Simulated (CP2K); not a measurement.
# Si2H4F2 (SMILES F[SiH](F)[SiH3]) at BLYP-D3(BJ)/DZVP-MOLOPT-SR-GTH (core potential)

What is the vertical singlet–triplet gap of Si2H4F2 at BLYP-D3(BJ)/DZVP-MOLOPT-SR-GTH (core potential)? 

The calculation is run with CP2K 2026.2.

2 further runs of the same task are left out: 2 set aside as unsound or not needed.

## 1. The molecule

The species is Si2H4F2 (8 atoms), meant as a singlet with charge 0. As SMILES, `F[SiH](F)[SiH3]`. The shape is that of a PBE0-D4/def2-TZVP optimisation.

Bond lengths: F1–Si2 1.593 Å, Si2–F3 1.593 Å, Si2–Si4 2.342 Å, Si2–H5 1.482 Å, Si4–H6 1.486 Å, Si4–H7 1.486 Å, Si4–H8 1.485 Å. Some angles: F1–Si2–F3 107.0°, F1–Si2–Si4 109.5°, F3–Si2–Si4 109.5°, F1–Si2–H5 107.3°, F3–Si2–H5 107.3°, Si4–Si2–H5 115.9°, Si2–Si4–H6 109.0°, Si2–Si4–H7 109.1°, Si2–Si4–H8 110.0°, H6–Si4–H7 109.2°.

## 2. A single-point energy at BLYP-D3(BJ)/DZVP-MOLOPT-SR-GTH (core potential)

The input, molecule.xyz:

```xyz
8

F      0.971900    -1.046400     1.729500
Si     1.061800    -0.320500     0.314000
F      1.618700    -1.392500    -0.725000
Si    -1.075200     0.372800    -0.346900
H      2.081000     0.748800     0.431800
H     -1.595200     1.352300     0.642900
H     -0.983200     1.025300    -1.679300
H     -1.987700    -0.796800    -0.422700
```

The input, mol.inp:

```
&GLOBAL
  PROJECT mol
  RUN_TYPE ENERGY
  PRINT_LEVEL MEDIUM
&END GLOBAL
&FORCE_EVAL
  METHOD Quickstep
  &DFT
    BASIS_SET_FILE_NAME BASIS_MOLOPT
    POTENTIAL_FILE_NAME GTH_POTENTIALS
    &QS
      METHOD GPW
      EPS_DEFAULT 1.0E-10
    &END QS
    &MGRID
      CUTOFF 400
      REL_CUTOFF 50
      NGRIDS 4
    &END MGRID
    &POISSON
      PERIODIC NONE
      POISSON_SOLVER MULTIPOLE
    &END POISSON
    &SCF
      SCF_GUESS ATOMIC
      EPS_SCF 1.0E-06
      MAX_SCF 50
      &OT
        MINIMIZER DIIS
        PRECONDITIONER FULL_ALL
      &END OT
      &OUTER_SCF
        EPS_SCF 1.0E-06
        MAX_SCF 8
      &END OUTER_SCF
    &END SCF
    # exchange and correlation
    &XC
      &XC_FUNCTIONAL BLYP
      &END XC_FUNCTIONAL
      &VDW_POTENTIAL
        POTENTIAL_TYPE PAIR_POTENTIAL
        &PAIR_POTENTIAL
          TYPE DFTD3(BJ)
          PARAMETER_FILE_NAME dftd3.dat
          REFERENCE_FUNCTIONAL BLYP
          R_CUTOFF 15
        &END PAIR_POTENTIAL
      &END VDW_POTENTIAL
    &END XC
    # extra output
    &PRINT
      &MOMENTS
        PERIODIC F
        REFERENCE COM
        MAX_MOMENT 1
      &END MOMENTS
      &MO_CUBES
        NLUMO 3
        NHOMO -1
        WRITE_CUBE F
      &END MO_CUBES
      &HIRSHFELD OFF
      &END HIRSHFELD
    &END PRINT
  &END DFT
  # structure
  &SUBSYS
    # vacuum box
    &CELL
      ABC 11.1 9.7 10.4
      PERIODIC NONE
    &END CELL
    &TOPOLOGY
      COORD_FILE_NAME molecule.xyz
      COORD_FILE_FORMAT XYZ
      &CENTER_COORDINATES
      &END CENTER_COORDINATES
    &END TOPOLOGY
    &KIND F
      BASIS_SET DZVP-MOLOPT-SR-GTH-q7
      POTENTIAL GTH-BLYP-q7
    &END KIND
    &KIND Si
      BASIS_SET DZVP-MOLOPT-SR-GTH-q4
      POTENTIAL GTH-BLYP-q4
    &END KIND
    &KIND H
      BASIS_SET DZVP-MOLOPT-SR-GTH-q1
      POTENTIAL GTH-BLYP-q1
    &END KIND
  &END SUBSYS
&END FORCE_EVAL
```

On the command line:

```console
$ OMP_NUM_THREADS=1 cp2k.psmp -i mol.inp -o mol.out
```

What it wrote:

```text
CP2K| version string:                                       CP2K version 2026.2
[...]
 GLOBAL| Method name                                                        CP2K
[...]
 GLOBAL| Run type                                                         ENERGY
[...]
 DFT| Spin restricted Kohn-Sham (RKS) calculation                            RKS
 DFT| Multiplicity                                                             1
[...]
 DFT| Charge                                                                   0
[...]
 FUNCTIONAL| BECKE88:
 FUNCTIONAL| LYP:
[...]
 QS| Method:                                                                 GPW
[...]
 QS| Density cutoff [a.u.]:                                                200.0
[...]
 QS| Relative density cutoff [a.u.]:                                        25.0
[...]
                             - Atoms:                                          8
[...]
                             - Spherical basis functions:                     72
[...]
 Number of electrons:                                                         26
[...]
     1 OT DIIS     0.15E+00    1.6     0.18915627       -56.5852724717 -5.66E+01
[...]
    30 OT DIIS     0.15E+00    1.7     0.00000073       -58.7552155184 -4.20E-11
  *** SCF run converged in    30 steps ***
[...]
  Overlap energy of the core charge distribution:               0.00000005042969
  Self energy of the core charge distribution:               -155.43805041966971
  Core Hamiltonian energy:                                     42.92416332012537
  Hartree energy:                                              66.92902148066084
  Exchange-correlation energy:                                -13.15838849303451
  Dispersion energy:                                           -0.01196145694473
  Total energy:                                               -58.75521551843306
[...]
                     Mulliken Population Analysis
 #  Atom  Element  Kind  Atomic population                           Net charge
       1     F        1          7.317532                             -0.317532
       2     Si       2          3.400286                              0.599714
       3     F        1          7.321196                             -0.321196
       4     Si       2          4.119653                             -0.119653
       5     H        3          0.965280                              0.034720
       6     H        3          0.959359                              0.040641
       7     H        3          0.959057                              0.040943
       8     H        3          0.957636                              0.042364
 # Total charge                             26.000000                 -0.000000
[...]
  Dipole moment [Debye]
    X= -0.8092864E+00 Y=  0.1534559E+01 Z= -0.4313897E+00  Total=      1.7877113
[...]
 HOMO - LUMO gap [eV] :    6.258433
 ENERGY| Total FORCE_EVAL ( QS ) energy [hartree]            -58.755215518433062
[...]
```

Run time: 55 s. Hardware: 1 thread of Arm Neoverse N1, shared host; peak memory 0.86 GiB.

## 3. The triplet, same level

The input, molecule.inp:

```
&GLOBAL
    PROJECT_NAME molecule
    RUN_TYPE ENERGY
    PRINT_LEVEL MEDIUM
&END GLOBAL

&FORCE_EVAL
    METHOD Quickstep
    &DFT
        BASIS_SET_FILE_NAME BASIS_MOLOPT
        POTENTIAL_FILE_NAME GTH_POTENTIALS
        MULTIPLICITY 3
        UNRESTRICTED_KOHN_SHAM T
        &QS
            METHOD GPW
            EPS_DEFAULT 1.0E-10
        &END QS
        &MGRID
            CUTOFF 400
            REL_CUTOFF 50
            NGRIDS 4
        &END MGRID
        &POISSON
            PERIODIC NONE
            POISSON_SOLVER MULTIPOLE
        &END POISSON
        &SCF
            SCF_GUESS ATOMIC
            EPS_SCF 1.0E-05
            MAX_SCF 40
            &OT
                MINIMIZER DIIS
                PRECONDITIONER FULL_ALL
            &END OT
            &OUTER_SCF
                EPS_SCF 1.0E-05
                MAX_SCF 2
            &END OUTER_SCF
        &END SCF
        &XC
            &XC_FUNCTIONAL BLYP
            &END XC_FUNCTIONAL
            &VDW_POTENTIAL
                POTENTIAL_TYPE PAIR_POTENTIAL
                &PAIR_POTENTIAL
                    TYPE DFTD3(BJ)
                    PARAMETER_FILE_NAME dftd3.dat
                    REFERENCE_FUNCTIONAL BLYP
                    R_CUTOFF 15
                &END PAIR_POTENTIAL
            &END VDW_POTENTIAL
        &END XC
        &PRINT
            &MOMENTS
                PERIODIC F
                REFERENCE COM
                MAX_MOMENT 1
            &END MOMENTS
            &MO_CUBES
                NLUMO 2
                NHOMO -1
                WRITE_CUBE F
            &END MO_CUBES
            &HIRSHFELD OFF
            &END HIRSHFELD
        &END PRINT
    &END DFT
    &SUBSYS
        &CELL
            ABC 11.1 9.7 10.4
            PERIODIC NONE
        &END CELL
        &COORD
            F      6.475250     3.823700     6.904400
            Si     6.565150     4.549600     5.488900
            F      7.122050     3.477600     4.449900
            Si     4.428150     5.242900     4.828000
            H      7.584350     5.618900     5.606700
            H      3.908150     6.222400     5.817800
            H      4.520150     5.895400     3.495600
            H      3.515650     4.073300     4.752200
        &END COORD
        &KIND F
            BASIS_SET DZVP-MOLOPT-SR-GTH-q7
            POTENTIAL GTH-BLYP-q7
        &END KIND
        &KIND Si
            BASIS_SET DZVP-MOLOPT-SR-GTH-q4
            POTENTIAL GTH-BLYP-q4
        &END KIND
        &KIND H
            BASIS_SET DZVP-MOLOPT-SR-GTH-q1
            POTENTIAL GTH-BLYP-q1
        &END KIND
    &END SUBSYS
&END FORCE_EVAL
```

On the command line:

```console
$ OMP_NUM_THREADS=1 cp2k.psmp molecule.inp > molecule.out
```

What it wrote, cut to the lines that bear on the results:

```text
CP2K| version string:                                       CP2K version 2026.2
[...]
 GLOBAL| Method name                                                        CP2K
[...]
 GLOBAL| Run type                                                         ENERGY
[...]
 DFT| Spin unrestricted (spin-polarized) Kohn-Sham calculation               UKS
 DFT| Multiplicity                                                             3
[...]
 DFT| Charge                                                                   0
[...]
 FUNCTIONAL| BECKE88:
 FUNCTIONAL| LYP:
[...]
 QS| Method:                                                                 GPW
[...]
 QS| Density cutoff [a.u.]:                                                200.0
[...]
 QS| Relative density cutoff [a.u.]:                                        25.0
[...]
                             - Atoms:                                          8
[...]
                             - Spherical basis functions:                     72
[...]
 Number of electrons:                                                         14
[...]
     1 OT DIIS     0.15E+00    3.2     0.09973907       -56.1012046199 -5.61E+01
[...]
    29 OT DIIS     0.15E+00    3.5     0.00000616       -58.5407041343 -9.57E-08
  *** SCF run converged in    29 steps ***
[...]
  Overlap energy of the core charge distribution:               0.00000005042969
  Self energy of the core charge distribution:               -155.43805041966971
  Core Hamiltonian energy:                                     42.94682346671689
  Hartree energy:                                              67.06574887277102
  Exchange-correlation energy:                                -13.10326464763560
  Dispersion energy:                                           -0.01196145694473
  Total energy:                                               -58.54070413433243
[...]
                     Mulliken Population Analysis
 #  Atom  Element  Kind  Atomic population (alpha,beta) Net charge  Spin moment
       1     F        1         3.630645     3.589879    -0.220524     0.040766
       2     Si       2         2.351857     1.366008     0.282135     0.985849
       3     F        1         3.638468     3.596389    -0.234857     0.042079
[...]
  Dipole moment [Debye]
    X= -0.1142606E+01 Y=  0.1292373E+01 Z= -0.4666191E+00  Total=      1.7870398
[...]
 HOMO - LUMO gap [eV] :    1.617806
 ENERGY| Total FORCE_EVAL ( QS ) energy [hartree]            -58.540704134332429
[...]
```

Wall time 4.1 min (1 thread of Arm Neoverse N1, shared host); peak memory 1.1 GiB.

## 4. Results

At BLYP-D3(BJ)/DZVP-MOLOPT-SR-GTH (core potential):

| quantity | value |
| --- | --- |
| singlet: total energy | -58.75522 Eh |
| singlet: dipole moment | 1.79 D |
| singlet: HOMO energy | -7.23 eV |
| singlet: LUMO energy | -0.97 eV |
| singlet: HOMO–LUMO gap | 6.26 eV |
| singlet: dispersion energy | -31.40 kJ/mol |
| triplet: total energy | -58.54070 Eh |
| triplet: dipole moment | 1.79 D |
| triplet: HOMO energy (highest over α and β) | -1.74 eV |
| triplet: dispersion energy | -31.40 kJ/mol |
| triplet: ⟨S²⟩ | 2.003 |
| vertical energy of the triplet above the singlet | 5.837 eV |

At this shape the triplet lies 5.84 eV (135 kcal/mol) above the singlet.
